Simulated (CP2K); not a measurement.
# AM1 run of CH5BNO− (SMILES [BH3-]NC=O)

What is the vertical electron affinity of CH5BNO− at AM1? 

The calculation is run with CP2K 2026.2.

4 further runs of the same task are left out: 1 that didn't finish, 3 set aside as unsound or not needed.

## Step 1: The molecule

CH5BNO−: 9 atoms, total charge -1, spin state singlet. As SMILES, `[BH3-]NC=O`. The coordinates come from a GFN2-xTB relaxation. This is one conformer, not always the lowest.

Bond lengths: B1–N2 1.576 Å, N2–C3 1.312 Å, C3–O4 1.222 Å, B1–H5 1.221 Å, B1–H6 1.208 Å, B1–H7 1.209 Å, N2–H8 1.008 Å, C3–H9 1.142 Å. Some angles: B1–N2–C3 130.7°, N2–C3–O4 130.0°, B1–N2–H8 114.5°, C3–N2–H8 114.9°, N2–B1–H5 105.3°, N2–B1–H6 109.6°, N2–B1–H7 109.5°, N2–C3–H9 112.3°, O4–C3–H9 117.7°, H5–B1–H6 110.5°.

## Step 2: Energy and gradient at AM1

molecule.xyz reads:

```xyz
9

B     -0.378250     0.733820    -0.899230
N     -0.119080    -0.487600     0.061710
C      0.602880    -0.578590     1.153030
O      1.272430     0.268560     1.724380
H     -1.138520     0.313390    -1.756660
H     -0.895560     1.633100    -0.280580
H      0.665950     1.084270    -1.397170
H     -0.583500    -1.340010    -0.211570
H      0.573660    -1.626940     1.606090
```

run.inp reads:

```
&FORCE_EVAL
 METHOD QUICKSTEP
 &DFT
  CHARGE -1
  MULTIPLICITY 1
  &QS
   METHOD AM1
   EPS_DEFAULT 1.0E-10
   &SE
    &COULOMB
     CUTOFF [angstrom] 50
     RC_RANGE [angstrom] 0
    &END COULOMB
    &EXCHANGE
     CUTOFF [angstrom] 50
     RC_RANGE [angstrom] 0
    &END EXCHANGE
   &END SE
  &END QS
  # isolated system
  &POISSON
   PERIODIC NONE
   POISSON_SOLVER ANALYTIC
  &END POISSON
  &SCF
   SCF_GUESS ATOMIC
   EPS_SCF 1.0E-06
   MAX_SCF 100
   ADDED_MOS 8
   &DIAGONALIZATION
    ALGORITHM STANDARD
   &END DIAGONALIZATION
   &MIXING
    METHOD DIRECT_P_MIXING
    ALPHA 0.4
   &END MIXING
  &END SCF
  # extra output
  &PRINT
   &MOMENTS
    PERIODIC F
    REFERENCE COM
    MAX_MOMENT 1
   &END MOMENTS
   &MO ON
    ENERGIES T
    OCCUPATION_NUMBERS T
    NDIGITS 6
    &EACH
     QS_SCF 0
    &END EACH
    ADD_LAST NUMERIC
   &END MO
   &HIRSHFELD OFF
   &END HIRSHFELD
  &END PRINT
 &END DFT
 &SUBSYS
  &CELL
   ABC [angstrom] 18.4 19.3 19.5
   PERIODIC NONE
  &END CELL
  &TOPOLOGY
   COORD_FILE_NAME molecule.xyz
   COORD_FILE_FORMAT XYZ
   &CENTER_COORDINATES
   &END CENTER_COORDINATES
  &END TOPOLOGY
 &END SUBSYS
 &PRINT
  &FORCES ON
  &END FORCES
 &END PRINT
&END FORCE_EVAL
&GLOBAL
 PROJECT run
 RUN_TYPE ENERGY_FORCE
 PRINT_LEVEL MEDIUM
&END GLOBAL
```

Started as:

```
$ OMP_NUM_THREADS=1 cp2k.psmp -i run.inp > run.out 2>&1
```

The program printed:

```text
CP2K| version string:                                       CP2K version 2026.2
[...]
 GLOBAL| Method name                                                        CP2K
[...]
 GLOBAL| Run type                                                   ENERGY_FORCE
[...]
                             - Atoms:                                          9
[...]
                             - Spherical basis functions:                     21
[...]
 Number of electrons:                                                         24
[...]
     1 P_Mix/Diag. 0.40E+00    0.0     0.71386724       -22.9232387149 -2.29E+01
[...]
    17 DIIS/Diag.  0.18E-06    0.0     0.00000021       -29.2198223095 -8.51E-12
  *** SCF run converged in    17 steps ***
  Core-core repulsion energy [eV]:                           1408.62349392654414
  Core Hamiltonian energy [eV]:                             -1285.67039839174981
  Two-electron integral energy [eV]:                        -1836.12979323802529
  Electronic energy [eV]:                                   -2203.73529501076200
  Total energy [eV]:                                         -795.11180108421831
  Atomic reference energy [eV]:                               792.09710443633730
  Heat of formation [kcal/mol]:                               -69.52056175522536
[...]
 SE_DIPOLE| Moment [Debye]         -0.28592600       4.69659226      -2.65244034
 SE_DIPOLE| Derivative [a.u.]       0.00000000       0.00000000       0.00000000
 ENERGY| Total FORCE_EVAL ( QS ) energy [hartree]            -29.219822309501957
 FORCES| Atomic forces [hartree/bohr]
 FORCES|   Atom     x               y               z               |f|
 FORCES|      1  1.30605268E-03 -2.44639310E-02  1.33231421E-02   2.78871979E-02
 FORCES|      2 -3.47281605E-02  1.00560800E-02 -5.52758649E-02   6.60499139E-02
 FORCES|      3 -1.64083192E-02 -5.65519167E-02  2.73461422E-03   5.89476915E-02
 FORCES|      4  4.16074244E-02  5.37622689E-02  3.50500773E-02   7.64857323E-02
 FORCES|      5 -1.07437645E-04 -8.93441442E-04  2.48727833E-04   9.33619833E-04
 FORCES|      6 -1.61975665E-03  2.06526772E-03  3.31505746E-03   4.22830324E-03
 FORCES|      7  3.84554642E-03 -7.50452744E-05 -7.16087873E-04   3.91237024E-03
 FORCES|      8  5.55933217E-03  1.64290767E-02  2.92577483E-04   1.73466520E-02
 FORCES|      9  5.45318362E-04 -3.28358779E-04  1.02775645E-03   1.20891477E-03
 FORCES| Sum    -1.14491749E-16 -6.93889390E-16 -2.87964097E-16
 FORCES| Total atomic force                                       7.59943529E-16
[...]
```

It took 0.42 s on 1 thread of Arm Neoverse N1, shared host; peak memory 0.14 GiB.

## Step 3: Doublet [CH5BNO]2−

molecule.xyz is that of step 2.

calc.inp reads:

```
&GLOBAL
    PROJECT_NAME calc
    RUN_TYPE ENERGY_FORCE
    PRINT_LEVEL MEDIUM
&END
&FORCE_EVAL
    METHOD Quickstep
    &DFT
        CHARGE -2
        MULTIPLICITY 2
        UKS T
        &QS
            METHOD AM1
            EPS_DEFAULT 1.0E-10
            &SE
                &COULOMB
                    CUTOFF [angstrom] 50
                    RC_RANGE [angstrom] 0
                &END
                &EXCHANGE
                    CUTOFF [angstrom] 50
                    RC_RANGE [angstrom] 0
                &END
            &END
        &END
        &POISSON
            PERIODIC NONE
            POISSON_SOLVER ANALYTIC
        &END
        &SCF
            SCF_GUESS ATOMIC
            EPS_SCF 1.0E-06
            MAX_SCF 150
            ADDED_MOS 2
            &DIAGONALIZATION
                ALGORITHM STANDARD
            &END
            &MIXING
                METHOD DIRECT_P_MIXING
                ALPHA 0.4
            &END
        &END
        &PRINT
            &MOMENTS
                PERIODIC F
                REFERENCE COM
                MAX_MOMENT 1
            &END
            &MO ON
                ENERGIES T
                OCCUPATION_NUMBERS T
                NDIGITS 6
                &EACH
                    QS_SCF 0
                &END
                ADD_LAST NUMERIC
            &END
            &HIRSHFELD OFF
            &END
        &END
    &END
    &SUBSYS
        &CELL
            ABC [angstrom] 18.4 19.3 19.5
            PERIODIC NONE
        &END
        &TOPOLOGY
            COORD_FILE_NAME molecule.xyz
            COORD_FILE_FORMAT XYZ
            &CENTER_COORDINATES
            &END
        &END
    &END
    &PRINT
        &FORCES ON
        &END
    &END
&END
```

Started as:

```
$ OMP_NUM_THREADS=1 cp2k.psmp -i calc.inp -o calc.out
```

The program printed:

```text
CP2K| version string:                                       CP2K version 2026.2
[...]
 GLOBAL| Method name                                                        CP2K
[...]
 GLOBAL| Run type                                                   ENERGY_FORCE
[...]
                             - Atoms:                                          9
[...]
                             - Spherical basis functions:                     21
[...]
 Number of electrons:                                                         13
[...]
     1 P_Mix/Diag. 0.40E+00    0.0     0.53247490       -22.8932565891 -2.29E+01
[...]
    74 DIIS/Diag.  0.19E-05    0.0     0.00000089       -28.9504139282 -1.18E-10
  *** SCF run converged in    74 steps ***
  Core-core repulsion energy [eV]:                           1408.62349392654414
  Core Hamiltonian energy [eV]:                             -1309.61601623704587
  Two-electron integral energy [eV]:                        -1773.57660778953732
  Electronic energy [eV]:                                   -2196.40432013181453
  Total energy [eV]:                                         -787.78082620527039
  Atomic reference energy [eV]:                               792.09710443633730
  Heat of formation [kcal/mol]:                                99.53574848950275
[...]
 SE_DIPOLE| Moment [Debye]         -0.40595900       1.24894831      -1.20742457
 SE_DIPOLE| Derivative [a.u.]       0.00000000       0.00000000       0.00000000
 ENERGY| Total FORCE_EVAL ( QS ) energy [hartree]            -28.950413928191217
 FORCES| Atomic forces [hartree/bohr]
 FORCES|   Atom     x               y               z               |f|
 FORCES|      1  4.51012393E-03 -5.54626818E-02  3.29292094E-02   6.46589756E-02
 FORCES|      2 -4.90329992E-02  4.47543773E-02 -9.24168652E-02   1.13789570E-01
 FORCES|      3 -1.68833073E-02 -4.33105403E-02 -4.82143045E-03   4.67343038E-02
 FORCES|      4  6.12539527E-02  8.75715600E-02  4.78143553E-02   1.17077058E-01
 FORCES|      5 -6.87563284E-03  5.22948201E-03 -1.22552274E-02   1.49937456E-02
 FORCES|      6 -5.54947139E-03  1.19822335E-02 -5.32717613E-04   1.32156854E-02
 FORCES|      7  5.71631567E-03  7.91399074E-03 -8.75403911E-03   1.31126166E-02
 FORCES|      8  3.72342658E-03  1.51833963E-02 -1.79188175E-03   1.57356369E-02
 FORCES|      9  3.13759178E-03 -7.38618177E-02  3.98285968E-02   8.39745779E-02
 FORCES| Sum     3.98986399E-16  4.16333634E-16 -1.04083409E-15
 FORCES| Total atomic force                                       1.18989892E-15
[...]
```

Wall time 0.62 s (1 thread of Arm Neoverse N1, shared host); peak memory 0.14 GiB.

## Step 4: Summary of results

At AM1:

```
                                                     quantity           value
                                singlet CH5BNO−: total energy    -29.21982 Eh
                                 singlet CH5BNO−: HOMO energy        -3.88 eV
                                 singlet CH5BNO−: LUMO energy         7.01 eV
                               singlet CH5BNO−: HOMO–LUMO gap        10.90 eV
   singlet CH5BNO−: heat of formation at this unrelaxed shape  -69.5 kcal/mol
                    singlet CH5BNO−: largest force on an atom      3.933 eV/Å
                             doublet [CH5BNO]2−: total energy    -28.95041 Eh
       doublet [CH5BNO]2−: HOMO energy (highest over α and β)         6.84 eV
        doublet [CH5BNO]2−: LUMO energy (lowest over α and β)        14.11 eV
doublet [CH5BNO]2−: heat of formation at this unrelaxed shape   99.5 kcal/mol
                 doublet [CH5BNO]2−: largest force on an atom      6.020 eV/Å
          vertical electron affinity (to the doublet dianion)       -7.331 eV
```

In words: The largest force (singlet CH5BNO−) is 3.93 eV/Å: the shape isn't a stationary point for this species at this level. The HOMO (doublet [CH5BNO]2−) lies at positive energy, 6.84 eV: the electron is unbound at this level or held by a compact basis; values depend on the basis.
